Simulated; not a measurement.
**Al7Cu: properties of a relaxed candidate**

Aim: for this structure of Al7Cu, see whether it has a gap, which orbitals make up the states near it and how charge is shared, tighten the relaxation, compute its phonons and see how the gap depends on the functional.

Computed with an electronic-structure code (DFT PBE, scalar-relativistic, plane waves, PAW, unless a step names another level, unless a step's input says otherwise).

### 1 The starting structure

The structure is cubic, space group Fm-3m (No. 225). The conventional cell has a = 7.960 Å, b = 7.960 Å, c = 7.960 Å, α = 90.00°, β = 90.00°, γ = 90.00°. Al (site symmetry mmm) is surrounded by 10 Al at 2.81 Å and 2 Cu at 2.81 Å. Around Al (site symmetry m-3m) lie 12 Al at 2.81 Å. Around Cu (site symmetry m-3m) lie 12 Al at 2.81 Å.

Structure file:

```
Al Cu
1.0
     0.00000    3.97976    3.97976
     3.97976    0.00000    3.97976
     3.97976    3.97976    0.00000
Al Cu
7 1
Cartesian
  0.0000 1.9899 1.9899
  3.9798 1.9899 1.9899
  1.9899 0.0000 1.9899
  1.9899 3.9798 1.9899
  1.9899 1.9899 0.0000
  1.9899 1.9899 3.9798
  0.0000 0.0000 0.0000
  3.9798 3.9798 3.9798
```

The cell was relaxed beforehand at this level, from a generated guess; it is a trial structure. At a tolerance of 0.05 Å it has space group Fm-3m (No. 225); it has 15.76 Å³/atom, an uncorrected energy of -0.01 eV/atom over the elements.

### 2 Electronic structure at the relaxed geometry

Contents of input.yaml:

```yaml
crystal:
  lattice:
    - [0.0, 3.9797636, 3.9797636]
    - [3.9797636, 0.0, 3.9797636]
    - [3.9797636, 3.9797636, 0.0]
  atoms:
    - { symbol: Al, position: [0.5, 0.0, 0.0] }
    - { symbol: Al, position: [0.0, 0.5, 0.5] }
    - { symbol: Al, position: [0.0, 0.5, 0.0] }
    - { symbol: Al, position: [0.5, 0.0, 0.5] }
    - { symbol: Al, position: [0.0, 0.0, 0.5] }
    - { symbol: Al, position: [0.5, 0.5, 0.0] }
    - { symbol: Al, position: [0.0, 0.0, 0.0] }
    - { symbol: Cu, position: [0.5, 0.5, 0.5] }
basis:
  ecutwfc: 420
kpoints:
  mp_grid: { grid: [8, 8, 8] }
  band_path:
    path:
      - [[0.0, 0.0, 0.0], [0.5, 0.0, 0.5], [0.625, 0.25, 0.625]]
      - [[0.375, 0.375, 0.75], [0.0, 0.0, 0.0], [0.5, 0.5, 0.5], [0.5, 0.25, 0.75], [0.5, 0.0, 0.5]]
    npoints: 14
hamiltonian:
  xc: pbe
scf:
  occupations: { method: gaussian, width: 0.1 }
  n_extra_bands: 20
output:
  forces: true
  stress: true
  eigenvalues: true
  populations: true
  dos: { projected: true, de: 0.02, nscf_kmesh: { grid: [10, 10, 10] } }
  bader: true
  write_density: true
  write_potential: true
  elf: true
  volumetric_format: npy
```

On the command line:

```sh
$ dft run input.yaml --threads 4 --pin off --max-ram 8192MiB --backend cpu --events-out ev --progress --plain --runs-dir out
```

The log of the run:

```text
Warning: RAYON_NUM_THREADS=4 ignored (pool sized by the plan → 4); use --threads N
scf.n_extra_bands = 20 over 20 filled bands (N_el = 40.0): the run solves 40 bands
Engine: dft, aarch64-unknown-linux-gnu
Pseudopotentials: kind: paw
Pseudopotential: Al, paw, valence charge 3, recommended cutoff 420 eV (normal), Al.paw
Pseudopotential: Cu, paw, valence charge 19, recommended cutoff 420 eV (normal), Cu.paw
Functional definition: PBE
  parameter kappa = 0.804
  parameter beta = 0.06672455060314922
  exchange = pbe_x(kappa = kappa, mu = beta*pi^2/3)
  correlation = pbe_c(beta = beta)
Crystal: 8 atoms, lattice volume = 126.067 Å³
Basis set: ecut = 420 eV, 2445 PW (Γ), exchange–correlation on 80×80×80 points (8 copies of the dense FFT grid, shifted against one another)
Bands: 40, of which v1, the nominal top of the filled ones, is band 20 counted from 1 (19 counted from 0)
Symmetry: 48 space group operations
Space group: Fm-3m (ITA 225), of the structure as read, at distance tolerance 5.0e-5 Å
k-points: 29 of 512
Non-local potential: Al, projectors of the file, l = 0: 2, l = 1: 2, l = 2: 1
Non-local potential: Cu, projectors of the file, l = 0: 3, l = 1: 2, l = 2: 3, l = 3: 1
PAW form: soft (Blöchl's): semilocal exchange-correlation on the pseudo side does not see the compensation charge
PAW one-centre angular grid: Al, 110 points (default); XC on 64 Gauss nodes
PAW one-centre angular grid: Cu, 590 points (default); XC on 64 Gauss nodes
Initial density: superposition of atomic densities (neutral atoms: chi_scale 0, normalization atom), corrected by the library's trained network
Initial wavefunctions: pseudopotential atomic-orbital guess
Functional: x = pbe(κ = 0.804, μ = 0.2195149727645171), c = pbe(β = 0.06672455060314922)
SCF iter   1: F=—  HF=-10387.829634 eV  |F-HF|=—  |Δ(HF+E_count)|=         —  Δρ=2.36e-3  dr2=1.13e-2  ethr=1.77e-3  ⟨swp⟩=7.1  Hψ=6437  notcnv=0  defer=130
preconditioner: auto → Kerker (q_TF=auto, 2.253 Å⁻¹)  [metal: Δε(μ)=0.010 eV  Ē_g=9.704 eV  σ=0.100 eV  W_gap=0.06  n_scr=26 (ndim 8)  ℏωp=18.7 eV  f_vac=0.000  D(μ)=2.46/eV (n_scr^D=14)]
SCF iter   2: F=—  HF=-10387.828844 eV  |F-HF|=—  |Δ(HF+E_count)|=   7.91e-4  Δρ=1.01e-3  dr2=2.59e-3  ethr=2.83e-5  ⟨swp⟩=1.0  Hψ=1392  notcnv=0  defer=154
SCF iter   3: F=—  HF=-10387.828528 eV  |F-HF|=—  |Δ(HF+E_count)|=   3.15e-4  Δρ=1.08e-3  dr2=1.51e-3  ethr=6.48e-6  ⟨swp⟩=2.3  Hψ=1254  notcnv=0  defer=154
SCF iter   4: F=—  HF=-10387.828262 eV  |F-HF|=—  |Δ(HF+E_count)|=   2.66e-4  Δρ=9.43e-5  dr2=1.13e-5  ethr=3.77e-6  ⟨swp⟩=2.2  Hψ=1025  notcnv=0  defer=154
SCF iter   5: F=—  HF=-10387.828355 eV  |F-HF|=—  |Δ(HF+E_count)|=   9.27e-5  Δρ=4.96e-5  dr2=2.18e-6  ethr=2.81e-8  ⟨swp⟩=2.1  Hψ=1340  notcnv=0  defer=154
SCF iter   6: F=—  HF=-10387.828355 eV  |F-HF|=—  |Δ(HF+E_count)|=   2.06e-7  Δρ=1.25e-5  dr2=1.58e-7  ethr=5.46e-9  ⟨swp⟩=2.3  Hψ=1198  notcnv=0  defer=154
SCF iter   7: F=-10387.828354 eV  HF=-10387.828355 eV  |F-HF|=4.31e-8  |Δ(HF+E_count)|=   1.23e-8  Δρ=6.86e-6  dr2=3.85e-8  ethr=2.50e-10  ⟨swp⟩=15.3  Hψ=7666  notcnv=0
SCF 1 converged in 7 iterations: F = -10387.828354 eV  dr2 = 3.85e-8
NSCF: frozen V_eff on 86 k-points
NSCF: frozen V_eff on 47 k-points
SCF converged after 7 iterations
Free energy (F): -10387.828354 eV
Harris-Foulkes:  -10387.828355 eV  (|F-HF|=4.31e-8)
Internal energy: -10387.815866 eV  (E = F + TS)
E sigma→0 (E₀):  -10387.822110 eV
Entropy (-TS):   -0.012488 eV (-1.561 meV/atom)
Fermi energy:    8.887126 eV
--- Per-component energies (eV) ---
  E_band       = -426.480927
  E_kinetic    = 460.265564
  E_local      = -6551.370377  (includes V_loc(G=0)·N_el)
  E_nonlocal   = 460.771274
  E_hartree    = 2999.558086
  E_xc         = -368.092028
  E_vxc        = -318.799150  (∫ρ·V_xc dr)
  E_paw        = -4933.773294  (= ΣΔE_a)
  E_vpaw       = -476.444487  (= ΣTr[D̂ρ^β])
  E_aug_tail   = 0.000259  (compensation charges beyond the density's cutoff)
  E_ewald      = -2455.175350
  E_smearing   = -0.012488  (= −TS)
  E_closure    = 0.000000  (closes the sum)
  Σ components = -10387.828354   (vs F -10387.828354, Δ=0.00e0)
--- Forces (eV/Å), atoms counted from 1 ---
  atom   1  Al    -0.00000000    -0.00000000     0.00000000
  atom   2  Al    -0.00000000    -0.00000000    -0.00000000
  atom   3  Al     0.00000000    -0.00000000     0.00000000
  atom   4  Al     0.00000000    -0.00000000    -0.00000000
  atom   5  Al     0.00000000     0.00000000     0.00000000
  atom   6  Al     0.00000000     0.00000000    -0.00000000
  atom   7  Al    -0.00000000    -0.00000000     0.00000000
  atom   8  Cu     0.00000000    -0.00000000     0.00000000
  max |Σ_I F_I| component: 1.44e-28 eV/Å
--- Stress (GPa, compression-positive) ---
        0.002929      -0.000000      -0.000000
        0.000000       0.002929       0.000000
        0.000000       0.000000       0.002929
  P = ⅓ Tr σ = 0.0029 GPa (0.029 kbar)
--- Band table (eV; the first three rows and the last of 29) ---
  k-point 0: bands = ["-104.2862", "-61.6507", "-61.6507", "-61.6507", "-2.2145", "4.0580", "4.0580", "4.0580", "4.1722", "4.5593", "4.5593", "4.5593", "5.1740", "5.1740", "5.3440", "6.3472", "6.3472", "6.3472", "6.3830", "6.3830", "6.3830", "8.1210", "8.3808", "8.3808", "14.9131", "14.9131", "14.9131", "14.9847", "14.9847", "14.9847", "15.4336", "15.4336", "15.4336", "18.7354", "18.7354", "19.1945", "20.6543", "20.6543", "20.6543", "20.8530"]
  k-point 1: bands = ["-104.2862", "-61.6507", "-61.6507", "-61.6507", "-2.1054", "2.9147", "3.8836", "3.8836", "4.0998", "4.7201", "4.7201", "5.0288", "5.1768", "5.1768", "5.6710", "6.0908", "6.0908", "6.1252", "6.5210", "6.5210", "6.9653", "8.7918", "8.8989", "8.8989", "13.4130", "13.4130", "13.5317", "15.0045", "15.3831", "15.3831", "16.2372", "16.2372", "16.4441", "19.1126", "19.1126", "19.3542", "19.3922", "19.3922", "19.4367", "19.8865"]
  k-point 2: bands = ["-104.2862", "-61.6507", "-61.6507", "-61.6507", "-1.7793", "1.6316", "3.6838", "3.6838", "3.8369", "4.6798", "4.6798", "4.9984", "5.2189", "5.2189", "5.6672", "5.9189", "5.9189", "6.5618", "6.9040", "6.9040", "8.5711", "10.0381", "10.0381", "10.1454", "11.7961", "11.7961", "11.8309", "15.2788", "15.6977", "15.6977", "16.8530", "16.8530", "17.0576", "17.1358", "17.2313", "17.2313", "18.2390", "18.7245", "18.9013", "18.9013"]
  k-point 28: bands = ["-104.2862", "-61.6507", "-61.6507", "-61.6507", "0.4646", "0.5480", "0.5480", "1.1675", "4.5816", "4.5816", "4.8476", "5.2104", "5.2433", "5.8250", "6.0493", "6.0493", "6.1107", "8.5801", "9.2990", "9.2990", "9.5389", "10.4487", "10.4487", "10.7963", "11.2194", "12.9361", "13.4845", "13.5440", "13.5440", "14.2453", "14.3493", "14.3493", "14.5742", "14.8980", "14.8980", "15.1911", "15.6622", "18.4928", "18.4928", "18.6480"]
--- Löwdin populations: 8 sites ---
  site symbol       q [e]
     0     Al      3.0434
     1     Al      3.0434
     2     Al      3.0434
     3     Al      3.0434
     4     Al      3.0434
     5     Al      3.0434
     6     Al      2.9679
     7     Cu     18.3631
  spilling = 0.010211 (of n_electrons = 40.000000)
--- Bader charges: 8 sites ---
  site symbol  charge [e]  shift [e]
     0     Al      0.1291     0.0000
     1     Al      0.1291     0.0000
     2     Al      0.1291     0.0000
     3     Al      0.1291     0.0000
     4     Al      0.1291     0.0000
     5     Al      0.1291     0.0000
     6     Al      0.0024     0.0000
     7     Cu     -0.7770     0.0001
  estimated error of the sums over rays = 3.7e-4 e
```

It took 21 s on 4 threads of Arm Neoverse V1, shared host; peak memory 0.56 GiB.

By site:

| atom | Löwdin electrons | Bader charge (e) | Bader volume (Å³) |
| --- | --- | --- | --- |
| Al1 | 3.04 | +0.13 | 15.4 |
| Al2 | 3.04 | +0.13 | 15.4 |
| Al3 | 3.04 | +0.13 | 15.4 |
| Al4 | 3.04 | +0.13 | 15.4 |
| Al5 | 3.04 | +0.13 | 15.4 |
| Al6 | 3.04 | +0.13 | 15.4 |
| Al7 | 2.97 | +0.00 | 15.8 |
| Cu8 | 18.36 | -0.78 | 17.6 |

The Löwdin counts miss 0.41 of the 40 electrons, which the atomic orbitals do not span, so they are no charges.

From bands.tsv, the levels nearest the Fermi level at the path's corners, in eV from the Fermi level:

```
point  band 17  band 18  band 19  band 20  band 21  band 22  band 23  band 24
    Γ    -2.54    -2.54    -2.50    -2.50    -2.50    -0.77    -0.51    -0.51
    X    -0.41    -0.26    -0.26     0.34     1.20     1.32     1.52     2.20
    U    -1.47    -1.38    -1.25     0.11     1.57     1.92     2.32     2.58
    K    -1.47    -1.38    -1.25     0.11     1.57     1.92     2.32     2.58
    Γ    -2.54    -2.54    -2.50    -2.50    -2.50    -0.77    -0.51    -0.51
    L    -2.94    -0.42    -0.42    -0.26    -0.14     0.34     0.34     3.69
    W    -2.78    -0.31     0.41     0.41     0.65     1.56     1.56     1.91
    X    -0.41    -0.26    -0.26     0.34     1.20     1.32     1.52     2.20
```

Counts of states by energy window (eV from the Fermi level), total and by projection:

```csv
from,to,total,Al 3s,Al 3p,Cu 3d
-8,-7,1.73,0.54,1.12,0.03
-7,-6,2.03,0.60,1.31,0.06
-6,-5,2.56,0.69,1.56,0.22
-5,-4,2.96,0.63,1.54,0.70
-4,-3,8.56,0.49,1.84,6.16
-3,-2,4.70,0.55,1.99,1.98
-2,-1,3.13,0.73,1.85,0.37
-1,0,3.14,0.78,1.94,0.16
0,1,2.96,0.89,1.60,0.10
1,2,3.21,0.89,1.82,0.07
2,3,3.50,0.87,2.01,0.05
3,4,3.86,0.93,2.13,0.03
4,5,3.48,0.73,1.92,0.01
5,6,4.06,0.73,2.32,0.01
```

A further 11 or so states lie below the table's range.

Axes a, b and c in the maps are those of this run's conventional cell (a, b, c = 7.960, 7.960, 7.960 Å).

Density in a lattice plane of the grid's cell (edges 7.96 and 7.96 Å, at 0.000 of the third edge), which holds Al and Cu.

Ten even steps from '0' (0.06 e/Å³) to '9' (58.12 e/Å³):
```
000000000001210000000000
000000000000000000000000
000000000000000000000000
000000000000000000000000
000000000000000000000000
000000000000000000000000
000000000000000000000000
000000000000000000000000
210000000000000000000001
940000000000000000000004
210000000000000000000001
000000000000000000000000
000000000000000000000000
000000000000000000000000
000000000000000000000000
000000000000000000000000
000000000000000000000000
000000000000000000000000
000000000001210000000000
000000000004940000000000
```
Columns run along the first of these edges and rows up along the second, over one cell in 24 and 20 even steps from the bottom left corner. Atoms in the plane (fractional): Al at (0.25, 0.25), Al at (0.75, 0.75), Al at (0.25, 0.75), Al at (0.75, 0.25), Al at (0.00, 0.00), Al at (0.50, 0.50), Cu at (0.00, 0.50), Cu at (0.50, 0.00).

ELF in the same plane.

Ten even steps from '0' (0.04) to '9' (0.90):
```
003543222113531122234530
346655444311111344455664
455664346532123564346655
234540003542224530004543
124410201442124410201442
224530004543234540003542
123564346655455664346532
111344455664346655444311
531122234530003543222113
962122123410201432122126
531122234530003543222113
111344455664346655444311
123564346655455664346532
224530004543234540003542
124410201442124410201442
234540003542224530004543
455664346532123564346655
346655444311111344455664
003543222113531122234530
201432122126962122123410
```
Columns run along the first of these edges and rows up along the second, over one cell in 24 and 20 even steps from the bottom left corner. Atoms in the plane (fractional): Al at (0.25, 0.25), Al at (0.75, 0.75), Al at (0.25, 0.75), Al at (0.75, 0.25), Al at (0.00, 0.00), Al at (0.50, 0.50), Cu at (0.00, 0.50), Cu at (0.50, 0.00).

Both are smooth fields of the valence electrons: close to the nuclei they are not physical.

Maxima of ELF outside the ion cores: 0.68 beside Al, off the lines to its neighbours, 1.2 Å from Al; 0.58 on the Al–Cu line, 1.1 Å from Al.

### 3 Variant: occupations.method tetrahedron, lower_state_search off, width left out

Contents of input.yaml:

```yaml
crystal:
  lattice:
    - [0.0, 3.9797636, 3.9797636]
    - [3.9797636, 0.0, 3.9797636]
    - [3.9797636, 3.9797636, 0.0]
  atoms:
    - { symbol: Al, position: [0.5, 0.0, 0.0] }
    - { symbol: Al, position: [0.0, 0.5, 0.5] }
    - { symbol: Al, position: [0.0, 0.5, 0.0] }
    - { symbol: Al, position: [0.5, 0.0, 0.5] }
    - { symbol: Al, position: [0.0, 0.0, 0.5] }
    - { symbol: Al, position: [0.5, 0.5, 0.0] }
    - { symbol: Al, position: [0.0, 0.0, 0.0] }
    - { symbol: Cu, position: [0.5, 0.5, 0.5] }
basis:
  ecutwfc: 420
kpoints:
  mp_grid: { grid: [8, 8, 8] }
hamiltonian:
  xc: pbe
scf:
  occupations: { method: tetrahedron }
  lower_state_search: "off"
output:
  forces: true
  eigenvalues: true
  stress: true
```

On the command line:

```sh
$ dft run input.yaml --threads 4 --pin off --max-ram 8192MiB --backend cpu --events-out ev --progress --plain --runs-dir out
```

The log of the run, cut to the lines that bear on the results:

```text
Warning: output.forces, output.stress, relax.cell or npt_langevin: where a Kohn–Sham band that disperses or a degenerate level is filled in part under the method tetrahedron, the forces or the stress that this run publishes need not agree with its energy (scf.occupations.method in the [...]
Warning: RAYON_NUM_THREADS=4 ignored (pool sized by the plan → 4); use --threads N
[...]
[... 3 set-up lines as earlier in the session ...]
[...]
  atom   2  Al    -0.00000000    -0.00000000    -0.00000000
  atom   3  Al    -0.00000000     0.00000000     0.00000000
  atom   4  Al     0.00000000     0.00000000    -0.00000000
  atom   5  Al    -0.00000000     0.00000000    -0.00000000
  atom   6  Al     0.00000000    -0.00000000     0.00000000
  atom   7  Al    -0.00000000     0.00000000    -0.00000000
  atom   8  Cu     0.00000000     0.00000000    -0.00000000
[...]
--- Stress (GPa, compression-positive) ---
       -0.127163      -0.000000      -0.000000
       -0.000000      -0.127163       0.000000
        0.000000       0.000000      -0.127163
  P = ⅓ Tr σ = -0.1272 GPa (-1.272 kbar)
--- Band table (eV; the first three rows and the last of 29) ---
[... band rows left out ...]
[...]
```

Wall time 3 s (4 threads of Arm Neoverse V1, shared host); peak memory 0.46 GiB.

| run | ending | energy change | pressure (GPa) | gap (eV) | force (eV/Å) | cycles | time |
| --- | --- | --- | --- | --- | --- | --- | --- |
| step 2 | converged | 0 | 0.0 | 0.00 | 0.00 | 7 | 21 s |
| variant | converged | -1.6 meV/atom (σ→0) | -0.1 | 0.00 | 0.00 | 7 | 3 s |

Changing the smearing and search for lower states moves the energy by -1.6 meV/atom (σ→0 values).

[end of part 1 of 4]
